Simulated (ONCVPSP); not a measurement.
# Sr: variants of one ONCV potential, part 3 of 4

One potential is built and tested. Then one design choice at a time is changed, to learn what it costs or gains.

ONCVPSP 4.0.1; first potential PBEsol, fully relativistic. Step numbers count through all parts.

## (6) Variant: s: rc 2.65 → 3.26 bohr

Contents of Sr.dat:

```
# ATOM AND REFERENCE CONFIGURATION
# atsym  z   nc   nv     iexc    psfile
  Sr 38.00    6    4  -116133      upf
#
#   n    l    f
    1    0    2.00
    2    0    2.00
    2    1    6.00
    3    0    2.00
    3    1    6.00
    3    2   10.00
    4    0    2.00
    4    1    6.00
    4    2    1.00
    5    0    1.00
#
# PSEUDOPOTENTIAL AND OPTIMIZATION
# lmax
    3
#
#   l,   rc,      ep,       ncon, nbas, qcut
    0    3.26    0.00    4    7    5.20
    1    2.10    0.00    5    9    6.00
    2    4.00    0.00    4    9    4.50
    3    3.50    0.28    4    9    2.90
#
# LOCAL POTENTIAL
# lloc, lpopt,  rc(5),   dvloc0
    4    5    1.50    3.00
#
# VANDERBILT-KLEINMAN-BYLANDER PROJECTORs
# l, nproj, debl
    0    2    3.20
    1    2    0.90
    2    2    1.60
    3    2    3.00
#
# MODEL CORE CHARGE
# icmod, fcfact, rcfact
    3    3.00    1.40
#
# LOG DERIVATIVE ANALYSIS
# epsh1, epsh2, depsh
   -3.00    5.00    0.02
#
# OUTPUT GRID
# rlmax, drl
    6.00    0.01
#
# TEST CONFIGURATIONS
# ncnf
    4
# nvcnf
#   n    l    f
    4
    4    0    2.00
    4    1    6.00
    4    2    0.00
    5    0    2.00
#
    4
    4    0    2.00
    4    1    6.00
    4    2    0.00
    5    0    1.00
#
    4
    4    0    2.00
    4    1    6.00
    4    2    0.00
    5    0    0.00
#
    4
    4    0    1.00
    4    1    6.00
    4    2    0.00
    5    0    2.00
#
```

Started as:

```sh
oncvpspr.x < Sr.dat > Sr.out
```

What the program wrote to Sr.out (without the consistency checks and plot data):

```text
ONCVPSP  (Optimized Norm-Conservinng Vanderbilt PSeudopotential)
relativistic version 4.0.1

[... all-electron levels as in step 2 ...]

Begin loop to  construct optimized pseudo wave functions
and semi-local pseudopoentials for all angular momenta

Calculating optimized projector #   1

 for l=   0

    Fraction of norm inside rc  0.997742
    Optimizing pswf for qcut=   5.21 a_B^-1,  ecut=  13.55 Ha
    Residual kinetic energy error=  8.30D-10 Ha

    Energy error per electron        Cutoff
         Ha          eV             Ha
         0.01000     0.27211        3.07
         0.00100     0.02721        4.24
         0.00010     0.00272        5.17
         0.00001     0.00027        6.09

Calculating optimized projector #   2

 for l=   0

    Fraction of norm inside rc  0.236025
    Optimizing pswf for qcut=   5.21 a_B^-1,  ecut=  13.55 Ha
    Residual kinetic energy error=  5.72D-10 Ha

    Energy error per electron        Cutoff
         Ha          eV             Ha
         0.01000     0.27211        2.11
         0.00100     0.02721        3.28
         0.00010     0.00272        5.13
         0.00001     0.00027        8.51

   Wellstate for l =  1  n =  5 kap= -2
     eigenvalue =   0.1088
     asymptotic potential =   0.6088
     half-point radius =  5.8752

Calculating optimized projector #   1

 for l=   1

    Fraction of norm inside rc  0.822256
    Optimizing pswf for qcut=   5.99 a_B^-1,  ecut=  17.96 Ha
    Residual kinetic energy error=  1.65D-05 Ha

    Energy error per electron        Cutoff
         Ha          eV             Ha
         0.01000     0.27211        5.39
         0.00100     0.02721        7.94
         0.00010     0.00272       15.07
         0.00001     0.00027       24.24

Calculating optimized projector #   2

 for l=   1

    Fraction of norm inside rc  0.075582
    Optimizing pswf for qcut=   5.99 a_B^-1,  ecut=  17.96 Ha
    Residual kinetic energy error=  7.76D-06 Ha

    Energy error per electron        Cutoff
         Ha          eV             Ha
         0.01000     0.27211        4.56
         0.00100     0.02721        6.64
         0.00010     0.00272       13.67
         0.00001     0.00027       17.56

   Wellstate for l =  1  n =  5 kap=  1
     eigenvalue =   0.0664

Calculating optimized projector #   1

 for l=   1

    Fraction of norm inside rc  0.838228
    Optimizing pswf for qcut=   5.99 a_B^-1,  ecut=  17.96 Ha
    Residual kinetic energy error=  1.48D-05 Ha

    Energy error per electron        Cutoff
         Ha          eV             Ha
         0.01000     0.27211        5.68
         0.00100     0.02721        7.69
         0.00010     0.00272       14.65
         0.00001     0.00027       22.86

Calculating optimized projector #   2

 for l=   1

    Fraction of norm inside rc  0.073341
    Optimizing pswf for qcut=   5.99 a_B^-1,  ecut=  17.96 Ha
    Residual kinetic energy error=  7.29D-06 Ha

    Energy error per electron        Cutoff
         Ha          eV             Ha
         0.01000     0.27211        4.74
         0.00100     0.02721        6.78
         0.00010     0.00272       13.19
         0.00001     0.00027       17.44

   Wellstate for l =  2  n =  7 kap= -3
     eigenvalue =   1.5673
     asymptotic potential =   2.0673
     half-point radius =  6.4915

Calculating optimized projector #   1

 for l=   2

    Fraction of norm inside rc  0.584683
    Optimizing pswf for qcut=   4.50 a_B^-1,  ecut=  10.12 Ha
    Residual kinetic energy error=  2.96D-09 Ha

    Energy error per electron        Cutoff
         Ha          eV             Ha
         0.01000     0.27211        3.89
         0.00100     0.02721        5.40
         0.00010     0.00272        6.62
         0.00001     0.00027        7.66

Calculating optimized projector #   2

 for l=   2

    Fraction of norm inside rc  0.279411
    Optimizing pswf for qcut=   4.50 a_B^-1,  ecut=  10.12 Ha
    Residual kinetic energy error=  4.09D-07 Ha

    Energy error per electron        Cutoff
         Ha          eV             Ha
         0.01000     0.27211        6.21
         0.00100     0.02721        7.34
         0.00010     0.00272        8.32
         0.00001     0.00027        9.05

   Wellstate for l =  2  n =  7 kap=  2
     eigenvalue =   1.5659

Calculating optimized projector #   1

 for l=   2

    Fraction of norm inside rc  0.596941
    Optimizing pswf for qcut=   4.50 a_B^-1,  ecut=  10.12 Ha
    Residual kinetic energy error=  2.86D-09 Ha

    Energy error per electron        Cutoff
         Ha          eV             Ha
         0.01000     0.27211        3.94
         0.00100     0.02721        5.44
         0.00010     0.00272        6.65
         0.00001     0.00027        7.69

Calculating optimized projector #   2

 for l=   2

    Fraction of norm inside rc  0.279836
    Optimizing pswf for qcut=   4.50 a_B^-1,  ecut=  10.12 Ha
    Residual kinetic energy error=  4.34D-07 Ha

    Energy error per electron        Cutoff
         Ha          eV             Ha
         0.01000     0.27211        6.23
         0.00100     0.02721        7.36
         0.00010     0.00272        8.34
         0.00001     0.00027        9.07

   Wellstate for l =  3  n =  4 kap= -4
     eigenvalue =   0.2800
     asymptotic potential =   0.7800
     half-point radius =  7.2602

   Wellstate for l =  3  n =  8 kap= -4
     eigenvalue =   3.2800
     asymptotic potential =   3.7800
     half-point radius =  5.9876

Calculating optimized projector #   1

 for l=   3

    Fraction of norm inside rc  0.151368
    Optimizing pswf for qcut=   2.90 a_B^-1,  ecut=   4.22 Ha
    Residual kinetic energy error=  1.68D-04 Ha

    Energy error per electron        Cutoff
         Ha          eV             Ha
         0.01000     0.27211        1.53
         0.00100     0.02721        3.21
         0.00010     0.00272        5.04
         0.00001     0.00027       24.56

Calculating optimized projector #   2

 for l=   3

    Fraction of norm inside rc  0.226891
    Optimizing pswf for qcut=   2.90 a_B^-1,  ecut=   4.22 Ha
    Residual kinetic energy error=  2.81D-01 Ha

    Energy error per electron        Cutoff
         Ha          eV             Ha
         0.01000     0.27211       33.23
         0.00100     0.02721       40.08
         0.00010     0.00272       54.69
         0.00001     0.00027       90.79

   Wellstate for l =  3  n =  4 kap=  3
     eigenvalue =   0.2800

   Wellstate for l =  3  n =  8 kap=  3
     eigenvalue =   3.2800

Calculating optimized projector #   1

 for l=   3

    Fraction of norm inside rc  0.151385
    Optimizing pswf for qcut=   2.90 a_B^-1,  ecut=   4.22 Ha
    Residual kinetic energy error=  1.69D-04 Ha

    Energy error per electron        Cutoff
         Ha          eV             Ha
         0.01000     0.27211        1.53
         0.00100     0.02721        3.21
         0.00010     0.00272        5.04
         0.00001     0.00027       24.56

Calculating optimized projector #   2

 for l=   3

    Fraction of norm inside rc  0.226992
    Optimizing pswf for qcut=   2.90 a_B^-1,  ecut=   4.22 Ha
    Residual kinetic energy error=  2.80D-01 Ha

    Energy error per electron        Cutoff
         Ha          eV             Ha
         0.01000     0.27211       33.23
         0.00100     0.02721       40.07
         0.00010     0.00272       54.68
         0.00001     0.00027       90.76

Construct Vanderbilt / Kleinmman-Bylander projectors

B matrix Hermiticity error, ll=  0  kap= -1
   1   2    7.0324D-05

  Orthonormal projector coefficients  2.1284E+00  4.6801E-01

B matrix Hermiticity error, ll=  1  kap= -2
   1   2    5.4471D-05

  Orthonormal projector coefficients  3.3777E+00  9.9866E-01

B matrix Hermiticity error, ll=  1  kap=  1
   1   2    5.7355D-05

  Orthonormal projector coefficients  1.4869E+00 -7.5003E-01

B matrix Hermiticity error, ll=  2  kap= -3
   1   2    2.8791D-05

  Orthonormal projector coefficients  8.8092E+01 -3.0372E-01

B matrix Hermiticity error, ll=  2  kap=  2
   1   2    2.9563D-05

  Orthonormal projector coefficients -1.9949E+01 -3.0805E-01

B matrix Hermiticity error, ll=  3  kap= -4
   1   2    1.1371D-05

  Orthonormal projector coefficients  8.0890E+00 -1.8457E+00

B matrix Hermiticity error, ll=  3  kap=  3
   1   2    1.1365D-05

  Orthonormal projector coefficients  8.0795E+00 -1.8419E+00

 Orthonormal scalar projector coefficients, l =  1
  2.4396E+00  7.4583E-01 -2.2279E-02  6.5681E-05

 Orthonormal spin-orbit projector coefficients, l =  1
  2.3156E+00  1.0908E-01  7.3697E-03 -5.7211E-03

 Orthonormal scalar projector coefficients, l =  2
  4.4883E+01 -3.0779E-01 -5.0676E-03 -1.1086E-06

 Orthonormal spin-orbit projector coefficients, l =  2
  4.3211E+01  5.1288E-03  1.8303E-03 -8.5037E-05

 Orthonormal scalar projector coefficients, l =  3
  8.0849E+00 -1.8441E+00 -4.7305E-08  3.2803E-08

 Orthonormal spin-orbit projector coefficients, l =  3
  2.8417E-03 -1.2094E-03 -3.8522E-05  1.9416E-05

Model core correction analysis
  based on d2Exc/dn_idn_j

d2excae - all-electron derivatives

   -2.501787D-02   -2.144590D-02   -4.963655D-03   -1.456285D-03
   -2.144606D-02   -2.028488D-02   -6.699441D-03   -2.338034D-03
   -4.963660D-03   -6.699354D-03   -1.500191D-02   -1.783678D-02
   -1.456105D-03   -2.337495D-03   -1.782812D-02   -2.599218D-02

d2excps - pseudofunction derivatives with no core correction

   -4.519886D-02   -3.044710D-02   -5.472134D-03   -2.854862D-03
   -3.044810D-02   -2.934072D-02   -8.810715D-03   -3.070003D-03
   -5.471986D-03   -8.810498D-03   -1.935857D-02   -2.156887D-02
   -2.855050D-03   -3.068814D-03   -2.155338D-02   -3.104465D-02

rms 2nd derivative error    6.791850E-03

rmatch, rhocmatch    0.9324    5.0787

Teter function model core charge with specified parameters

d2excps - pseudofunction derivatives with core correction

   -3.203933D-02   -2.536199D-02   -5.240853D-03   -1.960530D-03
   -2.536179D-02   -2.680124D-02   -8.712909D-03   -2.748731D-03
   -5.240631D-03   -8.712710D-03   -1.937223D-02   -2.155217D-02
   -1.960008D-03   -2.747512D-03   -2.153667D-02   -3.098244D-02

rms 2nd derivative error    3.562817E-03

Pseudoatom total energy  -31.176556

Diagnostic tests using Vanderbilt-Kleinman-Bylander pseudopotentials
  relativistic with J = L +/- 1/2 projectors

   l  kap   rcore       rmatch      e in        delta e    norm test   slope test

   0  -1   3.2748572   3.3742889  -1.4652513   0.0000002   1.0001004   1.0000860
   0  -1   3.2748572   3.3742889  -0.1210246  -0.0000000   1.0000084   1.0000050

   1  -2   2.1034965   2.1673632  -0.7912147  -0.0000004   1.0000512   1.0000634
   1   1   2.1034965   2.1673632  -0.8335843  -0.0000013   1.0000839   1.0000845
   1  -2   2.1034965   2.1673632   0.1087853   0.0000100   1.0002036   1.0002036
   1   1   2.1034965   2.1673632   0.1015664  -0.0000008   1.0001360   1.0001360

   2  -3   4.0135041   4.1353627  -0.0327305  -0.0000000   0.9999844   0.9999882
   2   2   4.0135041   4.1353627  -0.0341004   0.0000002   0.9999742   0.9999673
   2  -3   4.0135041   4.1353627   1.5672695   0.0000042   0.9999400   0.9999400
   2   2   4.0135041   4.1353627   1.5650085   0.0000044   0.9999176   0.9999176

   3  -4   3.5185857   3.6254176   0.2800000   0.0000017   1.0000062   1.0000062
   3   3   3.5185857   3.6254176   0.2799937   0.0000021   1.0000066   1.0000066
run_diag_r: lschvkbbe ERROR   2   3  -4  60  3.28000000E+00  3.56497422E+00
   3  -4   3.5185857   3.6254176   3.2800000   0.2849742   0.7846358   6.2522452
run_diag_r: lschvkbbe ERROR   2   3   3  60  3.27977084E+00  3.56379601E+00
   3   3   3.5185857   3.6254176   3.2797708   0.2840252   0.7839377   6.1843990

Diagnostic tests using Vanderbilt-Kleinman-Bylander pseudopotentials
  relativistic with scalar and spin-orbit non-local projectors

   l  kap   rcore       rmatch      e in        delta e    norm test   slope test

   0  -1   3.2748572   3.3742889  -1.4652513   0.0000002   1.0001004   1.0000860
   0  -1   3.2748572   3.3742889  -0.1210246  -0.0000000   1.0000084   1.0000050

   1  -2   2.1034965   2.1673632  -0.7912147  -0.0000035   1.0000508   1.0000594
   1   1   2.1034965   2.1673632  -0.8335843  -0.0000043   1.0000834   1.0000808
   1  -2   2.1034965   2.1673632   0.1087853   0.0000093   1.0002022   1.0002022
   1   1   2.1034965   2.1673632   0.1015664  -0.0000012   1.0001349   1.0001349

   2  -3   4.0135041   4.1353627  -0.0327305   0.0004212   0.9992678   1.0148423
   2   2   4.0135041   4.1353627  -0.0341004   0.0017949   0.9969362   1.0622592
   2  -3   4.0135041   4.1353627   1.5672695  -0.0017930   1.0010903   1.0010903
   2   2   4.0135041   4.1353627   1.5650085   0.0061116   1.0009942   1.0009942

   3  -4   3.5185857   3.6254176   0.2800000   0.0000017   1.0000062   1.0000062
   3   3   3.5185857   3.6254176   0.2799937   0.0000021   1.0000066   1.0000066
run_diag_r: lschvkbbe ERROR   2   3  -4  60  3.28000000E+00  3.56497424E+00
   3  -4   3.5185857   3.6254176   3.2800000   0.2849742   0.7846358   6.2522452
run_diag_r: lschvkbbe ERROR   2   3   3  60  3.27977084E+00  3.56379603E+00
   3   3   3.5185857   3.6254176   3.2797708   0.2840252   0.7839377   6.1843990

Ghost test for J = L + 1/2

 Testing for bound ghosts
   n   l    E NL Schr. Eq   E Basis Diag.   E Cutoff

   1   0       -1.465251       -1.465122     17.97
   2   0       -0.121025       -0.118235     17.97

   2   1       -0.791215       -0.791179     89.47

   3   2       -0.032731       -0.031510     27.48

 Testing for highly-localized positive-energy ghosts
       l    <radius>/rc     E Basis Diag.   E Cutoff

       2        0.368058       91.598644     27.48  WARNING - GHOST(+)

       3        0.818583        2.867343     39.60  WARNING - GHOST(+)

Ghost test for J = L - 1/2

 Testing for bound ghosts
   n   l    E NL Schr. Eq   E Basis Diag.   E Cutoff

   1   0       -1.465251       -1.465122     17.97
   2   0       -0.121025       -0.118235     17.97

   2   1       -0.833586       -0.833560     89.47

       2                      -13.982938     27.48  WARNING - GHOST(-)
   3   2       -0.034100       -0.032970     27.48

 Testing for highly-localized positive-energy ghosts
       l    <radius>/rc     E Basis Diag.   E Cutoff

       3        0.816551        2.868818     39.60  WARNING - GHOST(+)

Test configuration 0

   n   l kap    f        eae           eps        diff
   1   0  -1  2.0000 -585.01306426
   2   0  -1  2.0000  -79.17310058
   2   1  -2  4.0000  -69.55253594
   2   1   1  2.0000  -72.06384574
   3   0  -1  2.0000  -12.20552613
   3   1  -2  4.0000   -9.23927085
   3   1   1  2.0000   -9.62456547
   3   2  -3  6.0000   -4.63777539
   3   2   2  4.0000   -4.70503760
   4   0  -1  2.0000   -1.46525132   -1.46525113    1.87E-07
   4   1  -2  4.0000   -0.79121473   -0.79121514   -4.02E-07
   4   1   1  2.0000   -0.83358428   -0.83358554   -1.26E-06
   4   2  -3  0.6000   -0.03273049   -0.03273054   -4.42E-08
   4   2   2  0.4000   -0.03410035   -0.03410016    1.93E-07
   5   0  -1  1.0000   -0.12102465   -0.12102469   -3.74E-08

    Total energies and differences
      AE_ref= -3.17779349E+03  AE_tst= -3.17779349E+03  dif=  0.00E+00
      PS_ref= -3.11765558E+01  PS_tst= -3.11765558E+01  dif= -1.03E-13
      PSP excitation error=  1.03E-13

Test configuration 1

   n   l kap    f        eae           eps        diff
   1   0  -1  2.0000 -585.04539733
   2   0  -1  2.0000  -79.21005794
   2   1  -2  4.0000  -69.58914049
   2   1   1  2.0000  -72.10036755
   3   0  -1  2.0000  -12.24208047
   3   1  -2  4.0000   -9.27587549
   3   1   1  2.0000   -9.66116026
   3   2  -3  6.0000   -4.67475439
   3   2   2  4.0000   -4.74201381
   4   0  -1  2.0000   -1.50150082   -1.49519964    6.30E-03
   4   1  -2  4.0000   -0.82413338   -0.82066270    3.47E-03
   4   1   1  2.0000   -0.86700985   -0.86334531    3.66E-03
   4   2  -3  0.0000   -0.04666384   -0.04666384    0.00E+00
   4   2   2  0.0000   -0.04837779   -0.04837779    0.00E+00
   5   0  -1  2.0000   -0.12994070   -0.12977002    1.71E-04

    Total energies and differences
      AE_ref= -3.17779349E+03  AE_tst= -3.17787921E+03  dif= -8.57E-02
      PS_ref= -3.11765558E+01  PS_tst= -3.12626574E+01  dif= -8.61E-02
      PSP excitation error=  3.80E-04

Test configuration 2

   n   l kap    f        eae           eps        diff
   1   0  -1  2.0000 -585.28233893
   2   0  -1  2.0000  -79.44653061
   2   1  -2  4.0000  -69.82563329
   2   1   1  2.0000  -72.33686842
   3   0  -1  2.0000  -12.47811220
   3   1  -2  4.0000   -9.51187136
   3   1   1  2.0000   -9.89717777
   3   2  -3  6.0000   -4.91070907
   3   2   2  4.0000   -4.97797632
   4   0  -1  2.0000   -1.73484128   -1.72892661    5.91E-03
   4   1  -2  4.0000   -1.05584785   -1.05201890    3.83E-03
   4   1   1  2.0000   -1.09900106   -1.09500552    4.00E-03
   4   2  -3  0.0000   -0.24861348   -0.24861348    0.00E+00
   4   2   2  0.0000   -0.25105451   -0.25105451    0.00E+00
   5   0  -1  1.0000   -0.30650889   -0.30608710    4.22E-04

    Total energies and differences
      AE_ref= -3.17779349E+03  AE_tst= -3.17766254E+03  dif=  1.31E-01
      PS_ref= -3.11765558E+01  PS_tst= -3.10462871E+01  dif=  1.30E-01
      PSP excitation error=  6.76E-04

Test configuration 3

psatom_r: WARNING lschvkbb convergence error n,l,kap,iter=   3   2  -3

ea(ii),et,emin,emax -3.273054E-02 -3.600359E-02 -3.600359E-02 -3.600359E-02

psatom_r: WARNING lschvkbb convergence error n,l,kap,iter=   1   0  -1

ea(ii),et,emin,emax -1.471037E+00 -1.323934E+00 -1.323934E+00 -1.323934E+00

psatom_r: WARNING lschvkbb convergence error n,l,kap,iter=   2   1  -2

ea(ii),et,emin,emax -7.968352E-01 -7.171517E-01 -7.171517E-01 -7.171517E-01

psatom_r: WARNING lschvkbb convergence error n,l,kap,iter=   3   2  -3

ea(ii),et,emin,emax -3.273054E-02 -2.945748E-02 -2.945748E-02 -2.945748E-02

psatom_r: WARNING lschvkbb convergence error n,l,kap,iter=   2   0  -1

ea(ii),et,emin,emax -1.247685E-01 -1.122917E-01 -1.122917E-01 -1.122917E-01
run_config_r: WARNING for fully non-local PS atom,
 WARNING no output for configuration 4

Test configuration 4

psatom_r: WARNING lschvkbb convergence error n,l,kap,iter=   3   2  -3

ea(ii),et,emin,emax -3.273054E-02 -3.600359E-02 -3.600359E-02 -3.600359E-02

psatom_r: WARNING lschvkbb convergence error n,l,kap,iter=   1   0  -1

ea(ii),et,emin,emax -1.472757E+00 -1.325481E+00 -1.325481E+00 -1.325481E+00

psatom_r: WARNING lschvkbb convergence error n,l,kap,iter=   2   1  -2

ea(ii),et,emin,emax -7.977745E-01 -7.179970E-01 -7.179970E-01 -7.179970E-01

psatom_r: WARNING lschvkbb convergence error n,l,kap,iter=   3   2  -3

ea(ii),et,emin,emax -3.273054E-02 -2.945748E-02 -2.945748E-02 -2.945748E-02

psatom_r: WARNING lschvkbb convergence error n,l,kap,iter=   2   0  -1

ea(ii),et,emin,emax -1.238134E-01 -1.114321E-01 -1.114321E-01 -1.114321E-01
run_config_r: WARNING for fully non-local PS atom,
 WARNING no output for configuration 5
```

Wall time 7 s (1 thread, shared host).

2 tests gave no usable energy difference (4s2 4p6 4d0 5s0; 4s1 4p6 4d0 5s2).

The tests as a table, with energies relative to 4s2 4p6 4d1 5s1.

```tsv
valence configuration	charge	ΔE all-electron (eV)	error AE − PS (meV)
4s2 4p6 4d0 5s2	0	-2.333	+10
4s2 4p6 4d0 5s1	+1	3.563	+18
```

Against the first potential, the loose cutoff stays at 7.9 Ha, the largest error in the tests that it solved is +18 meV (4s2 4p6 4d0 5s1) and a bound ghost remains (d3/2).

(Continued in part 4 of 4.)
